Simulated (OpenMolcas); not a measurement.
# A workflow on C2H7NSi (SMILES NC1C[SiH2]1)

Wanted: a single-point energy (HF/ANO-RCC-MB), then the energy (CASSCF(2,2)/ANO-RCC-VDZP), then the energy along one coordinate (CASPT2(2,2)/ANO-RCC-VDZP), then an energy scan (SC-NEVPT2(2,2)/ANO-RCC-VDZP), then an energy scan (MC-PDFT[tPBE](2,2)/ANO-RCC-VDZP) of C2H7NSi. 

The calculation is run with OpenMolcas 26.06.

## (1) The structure to begin with

C2H7NSi: 11 atoms, total charge 0, spin state singlet. As SMILES, `NC1C[SiH2]1`. The shape is that of a PBE0-D4/def2-TZVP optimisation. This is one conformer, not always the lowest.

Bond lengths: N1–C2 1.437 Å, C2–C3 1.539 Å, C2–Si4 1.862 Å, C3–Si4 1.848 Å, N1–H5 1.011 Å, N1–H6 1.014 Å, C2–H7 1.094 Å, C3–H8 1.085 Å, C3–H9 1.086 Å, Si4–H10 1.479 Å, Si4–H11 1.476 Å. Some angles: N1–C2–C3 114.5°, N1–C2–Si4 118.4°, C3–C2–Si4 65.0°, C2–C3–Si4 65.9°, C2–Si4–C3 49.0°, N1–C2–H7 118.0°, C3–C2–H7 113.0°, Si4–C2–H7 116.4°, C2–N1–H5 111.6°, C2–N1–H6 111.3°.

## (2) The energy at HF/ANO-RCC-MB (DKH2) (run 1)

Contents of mol.xyz:

```xyz
11

N     -1.337200     0.826100    -0.314200
C      0.048100     0.587400    -0.015100
C      0.296100    -0.519700     1.025200
Si     0.845000    -0.955900    -0.685100
H     -1.450400     1.288300    -1.206000
H     -1.774000     1.401500     0.397500
H      0.701400     1.454200     0.118600
H      1.025100    -0.311700     1.801300
H     -0.607900    -0.997000     1.390600
H      2.288700    -0.939900    -1.005500
H      0.030300    -1.890100    -1.486800
```

Contents of step1.inp:

```
* C2H7NSi Hartree-Fock

&gateway
 coord = mol.xyz
 basis = ANO-RCC-MB
 group = NoSym

&seward

&scf
 prorbitals = 0

&localisation
 occupied
 freeze
 pipek-mezey

&localisation
 fileorb = $Project.LocOrb
 virtual
 pipek-mezey
```

Run with:

```console
$ export MOLCAS_MEM=1860
$ pymolcas step1.inp > step1.log
```

Log:

```text
--- Start Module: gateway ---
[...]
--- Stop Module: gateway /rc=_RC_ALL_IS_WELL_ ---
[...]
      Basis functions           31
[...]
       Convergence after  10 Iterations
[...]
::    Total SCF energy                               -423.5504205405
[...]
      Total spin, S                                     0.0000000000
[...]
      Total electronic charge=   40.000000
      Total            charge=   -0.000000
[...]
      Dipole Moment (debye):
      Origin of the operator (angstrom)=    0.1268   -0.1966   -0.1566
                   X=  3.0321E-01               Y=  1.2901E+00               Z=  8.3587E-03           Total=  1.3253E+00
      Quadrupole Moment (debye*angstrom):
[...]
--- Start Module: localisation ---
[...]
--- Stop Module: localisation /rc=_RC_ALL_IS_WELL_ ---
--- Start Module: localisation ---
[...]
--- Stop Module: localisation /rc=_RC_ALL_IS_WELL_ ---
[...]
```

Wall time 3.3 s (1 thread of Arm Neoverse V2, shared host); peak memory 0.41 GiB.

## (3) The energy at CASSCF(2,2)/ANO-RCC-VDZP (DKH2, RICD fitting) (run 2)

mol.xyz is that of step 2.

Contents of step2.input:

```
&GATEWAY
  Coord=mol.xyz
  Basis=ANO-RCC-MB
  Group=NoSym

&SEWARD

&RASSCF
  FileOrb=$CurrDir/step1.LocOrb
  Alter=2
  1 13 20
  1 21 31
  Spin=1
  Nactel=2 0 0
  Inactive=19
  Ras2=2
  OrbListing=Nothing
>>> COPY $Project.RunFile RUNFIL1
>>> COPY $Project.RasOrb INPORB

&GATEWAY
  Coord=mol.xyz
  Basis=ANO-RCC-VDZP
  Group=NoSym
  RICD

&SEWARD
>>> COPY $Project.RunFile RUNFIL2

&EXPBAS

&RASSCF
  FileOrb=$Project.ExpOrb
  Spin=1
  Nactel=2 0 0
  Inactive=19
  Ras2=2
  OrbListing=Nothing
  OrbAppear=Compact
```

Run with:

```console
$ export MOLCAS_MEM=1860
$ pymolcas step2.input > step2.log
```

Log:

```text
--- Start Module: gateway ---
[...]
      Basis functions           31
[...]
      Number of active orbitals                  2
[...]
      Spin quantum number                      0.0
[...]
      Active orbitals                            2
[...]
      Number of CSFs                             3
[...]
      Number of root(s) required                 1
[...]
      Convergence after 11 iterations
[...]
      printout of CI-coefficients larger than  0.05 for root  1
      energy=    -423.565775
      conf/sym  11     Coeff  Weight
             1  20   0.99561 0.99123
             3  02  -0.09363 0.00877
      Natural orbitals and occupation numbers for root  1
      sym 1:   1.982468   0.017532
      ************************************************************************************************************************
      *                                                    Final results                                                     *
[...]
::    RASSCF root number  1 Total energy:   -423.56577485
[...]
      Basis functions           95
[...]
      Convergence after 14 iterations
[...]
      Natural orbitals and occupation numbers for root  1
      sym 1:   1.983130   0.016870
      ************************************************************************************************************************
      *                                                    Final results                                                     *
[...]
::    RASSCF root number  1 Total energy:   -423.86418926
[...]
      Total electronic charge=   40.000000
      Total            charge=   -0.000000
[...]
      Dipole Moment (debye):
      Origin of the operator (angstrom)=    0.1268   -0.1966   -0.1566
                   X=  3.2551E-01               Y=  1.0691E+00               Z= -1.2883E-01           Total=  1.1249E+00
      Quadrupole Moment (debye*angstrom):
[...]
```

Run time: 11 s. Hardware: 1 thread of Arm Neoverse V2, shared host; peak memory 0.41 GiB.

## (4) An energy scan at CASPT2(2,2)/ANO-RCC-VDZP (DKH2, RICD fitting, ipea shift 0.25 Eh, pt2 variant SS) (run 3)

Contents of step3.input:

```
>>> COPY $CurrDir/step2.RasOrb $Project.RasOrb
>>> ForEach K in (1, 2, 3, 4, 5, 6, 7, 8, 9)
&GATEWAY
Coord = $CurrDir/point$K.xyz
Basis = ANO-RCC-VDZP
Group = NoSym
RICD
&SEWARD
&RASSCF
FileOrb = $Project.RasOrb
Spin = 1
Nactel = 2 0 0
Inactive = 19
Ras2 = 2
OrbListing = Nothing
OrbAppear = Compact
&CASPT2
Imaginary = 0.2
Frozen = 8
>>> EndDo
```

Run with:

```console
$ export MOLCAS_MEM=1860
$ pymolcas step3.input > step3.log
```

Log:

```text
[...]
      Basis functions           95
[...]
      Number of active orbitals                  2
[...]
      Spin quantum number                      0.0
[...]
      Active orbitals                            2
[...]
      Number of CSFs                             3
[...]
      Number of root(s) required                 1
[...]
      Convergence after 10 iterations
[...]
      printout of CI-coefficients larger than  0.05 for root  1
      energy=    -423.840702
      conf/sym  11     Coeff  Weight
             1  20   0.99756 0.99513
             3  02  -0.06982 0.00487
      Natural orbitals and occupation numbers for root  1
      sym 1:   1.990250   0.009750
      ************************************************************************************************************************
      *                                                    Final results                                                     *
[...]
::    RASSCF root number  1 Total energy:   -423.84070247
[...]
::    CASPT2 Root  1     Total energy:   -424.39452846
[...]
      Convergence after 12 iterations
[...]
      Natural orbitals and occupation numbers for root  1
      sym 1:   1.983139   0.016861
      ************************************************************************************************************************
      *                                                    Final results                                                     *
[...]
      Convergence after 15 iterations
[...]
      Convergence after 17 iterations
[...]
      Convergence after 13 iterations
[...]
::    RASSCF root number  1 Total energy:   -423.73844066
[...]
::    CASPT2 Root  1     Total energy:   -424.26444902
[...]
      Convergence after 13 iterations
[...]
::    RASSCF root number  1 Total energy:   -423.73839653
[...]
      Reference weight:           0.83568
[...]
::    CASPT2 Root  1     Total energy:   -424.26294500
[...]
```

Wall time 75 s (1 thread of Arm Neoverse V2, shared host); peak memory 0.087 GiB.

The scan, from its lowest point:

```
C2–N1 (Å)  energy (kJ/mol)
    1.293             53.2
    1.437              0.0
    1.581             22.5
    1.796            107.4
    2.084            228.2
    2.443            329.4
    2.874            379.2
    3.449            394.7
    4.312            398.7
```

## (5) The energy along one coordinate at SC-NEVPT2(2,2)/ANO-RCC-VDZP (DKH2, RICD fitting, pt2 variant SC-NEVPT2) (run 4)

Contents of step4.inp:

```
>>> COPY $CurrDir/step2.RasOrb $Project.RasOrb
>>> ForEach K in (1, 2, 3, 4, 5, 6, 7, 8, 9)
&GATEWAY
Coord=$CurrDir/point$K.xyz
Basis=ANO-RCC-VDZP
Group=NoSym
RICD
&SEWARD
&RASSCF
FileOrb=$Project.RasOrb
Spin=1
Nactel=2 0 0
Inactive=19
Ras2=2
OrbListing=Nothing
OrbAppear=Compact
&CASPT2
SC-NEVPT2
Frozen=8
>>> EndDo
```

Run with:

```console
$ export MOLCAS_MEM=1860
$ pymolcas step4.inp > step4.log
```

Log:

```text
--- Start Module: gateway ---
[...]
      Basis functions           95
[...]
      Number of active orbitals                  2
[...]
      Spin quantum number                      0.0
[...]
      Active orbitals                            2
[...]
      Number of CSFs                             3
[...]
      Number of root(s) required                 1
[...]
      Convergence after 10 iterations
[...]
      printout of CI-coefficients larger than  0.05 for root  1
      energy=    -423.840702
      conf/sym  11     Coeff  Weight
             1  20   0.99756 0.99513
             3  02  -0.06982 0.00487
      Natural orbitals and occupation numbers for root  1
      sym 1:   1.990250   0.009750
      ************************************************************************************************************************
      *                                                    Final results                                                     *
[...]
::    RASSCF root number  1 Total energy:   -423.84070247
[...]
::    SC-NEVPT2 Root  1     Total energy:   -424.38903759
[...]
      Convergence after 12 iterations
[...]
      Natural orbitals and occupation numbers for root  1
      sym 1:   1.983139   0.016861
      ************************************************************************************************************************
      *                                                    Final results                                                     *
[...]
      Convergence after 15 iterations
[...]
      Convergence after 17 iterations
[...]
      Convergence after 13 iterations
[...]
::    RASSCF root number  1 Total energy:   -423.73844066
[...]
::    SC-NEVPT2 Root  1     Total energy:   -424.25900861
[...]
      Convergence after 13 iterations
[...]
::    RASSCF root number  1 Total energy:   -423.73839653
[...]
::    SC-NEVPT2 Root  1     Total energy:   -424.25783870
[...]
```

Run time: 71 s. Hardware: 1 thread of Arm Neoverse V2, shared host; peak memory 0.087 GiB.

The scan, from its lowest point:

```
C2–N1 (Å)  energy (kJ/mol)
    1.293             57.2
    1.437              0.0
    1.581             18.8
    1.796            100.7
    2.084            223.2
    2.443            331.3
    2.874            383.6
    3.449            398.6
    4.312            401.7
```

## (6) An energy scan at MC-PDFT[tPBE](2,2)/ANO-RCC-VDZP (DKH2, RICD fitting) (run 5)

Contents of step5.inp:

```
>>> COPY $CurrDir/step2.RasOrb $Project.RasOrb
>>> ForEach K in (1, 2, 3, 4, 5, 6, 7, 8, 9)

&GATEWAY
  COORD=$CurrDir/point$K.xyz
  BASIS=ANO-RCC-VDZP
  GROUP=NoSym
  RICD

&SEWARD

&RASSCF
  FILEORB=$Project.RasOrb
  SPIN=1
  NACTEL=2 0 0
  INACTIVE=19
  RAS2=2
  ORBLISTING=Nothing
  ORBAPPEAR=Compact

&MCPDFT
  KSDFT=T:PBE
>>> EndDo
```

Run with:

```console
$ export MOLCAS_MEM=1860
$ pymolcas step5.inp > step5.log
```

Log:

```text
--- Start Module: gateway ---
[...]
      Basis functions           95
[...]
      Number of active orbitals                  2
[...]
      Spin quantum number                      0.0
[...]
      Active orbitals                            2
[...]
      Number of CSFs                             3
[...]
      Number of root(s) required                 1
[...]
      Convergence after 10 iterations
[...]
      printout of CI-coefficients larger than  0.05 for root  1
      energy=    -423.840702
      conf/sym  11     Coeff  Weight
             1  20   0.99756 0.99513
             3  02  -0.06982 0.00487
      Natural orbitals and occupation numbers for root  1
      sym 1:   1.990250   0.009750
      ************************************************************************************************************************
      *                                                    Final results                                                     *
[...]
::    RASSCF root number  1 Total energy:   -423.84070247
[...]
::    MCPDFT root number  1 Total energy:   -424.95469431
[...]
      Convergence after 12 iterations
[...]
      Natural orbitals and occupation numbers for root  1
      sym 1:   1.983139   0.016861
      ************************************************************************************************************************
      *                                                    Final results                                                     *
[...]
      Convergence after 15 iterations
[...]
      Convergence after 17 iterations
[...]
      Convergence after 13 iterations
[...]
::    RASSCF root number  1 Total energy:   -423.73844066
[...]
::    MCPDFT root number  1 Total energy:   -424.80854702
[...]
      Convergence after 13 iterations
[...]
::    RASSCF root number  1 Total energy:   -423.73839653
[...]
::    MCPDFT root number  1 Total energy:   -424.80766954
[...]
```

Wall time 87 s (1 thread of Arm Neoverse V2, shared host); peak memory 0.087 GiB.

The scan, from its lowest point:

```
C2–N1 (Å)  energy (kJ/mol)
    1.293             49.3
    1.437              0.0
    1.581             24.3
    1.796            111.8
    2.084            239.8
    2.443            356.4
    2.874            416.3
    3.449            433.0
    4.312            435.3
```

## (7) What came out

| quantity | value |
| --- | --- |
| run 1, HF/ANO-RCC-MB: total energy | -423.55042 Eh |
| run 1, HF/ANO-RCC-MB: dipole moment | 1.33 D |
| run 1, HF/ANO-RCC-MB: HOMO energy | -10.12 eV |
| run 1, HF/ANO-RCC-MB: LUMO energy | 5.30 eV |
| run 1, HF/ANO-RCC-MB: HOMO–LUMO gap | 15.42 eV |
| run 2, CASSCF(2,2)/ANO-RCC-VDZP: total energy | -423.86419 Eh |
| run 2, CASSCF(2,2)/ANO-RCC-VDZP: dipole moment (CASSCF density) | 1.12 D |
| run 3, CASPT2(2,2)/ANO-RCC-VDZP: lowest energy of the scan | -424.41480 Eh |
| run 4, SC-NEVPT2(2,2)/ANO-RCC-VDZP: lowest energy of the scan | -424.41084 Eh |
| run 5, MC-PDFT[tPBE](2,2)/ANO-RCC-VDZP: lowest energy of the scan | -424.97346 Eh |

Mulliken charges (run 1, HF/ANO-RCC-MB) run from -0.54 on N1 to +0.51 on Si4; they depend strongly on the basis.
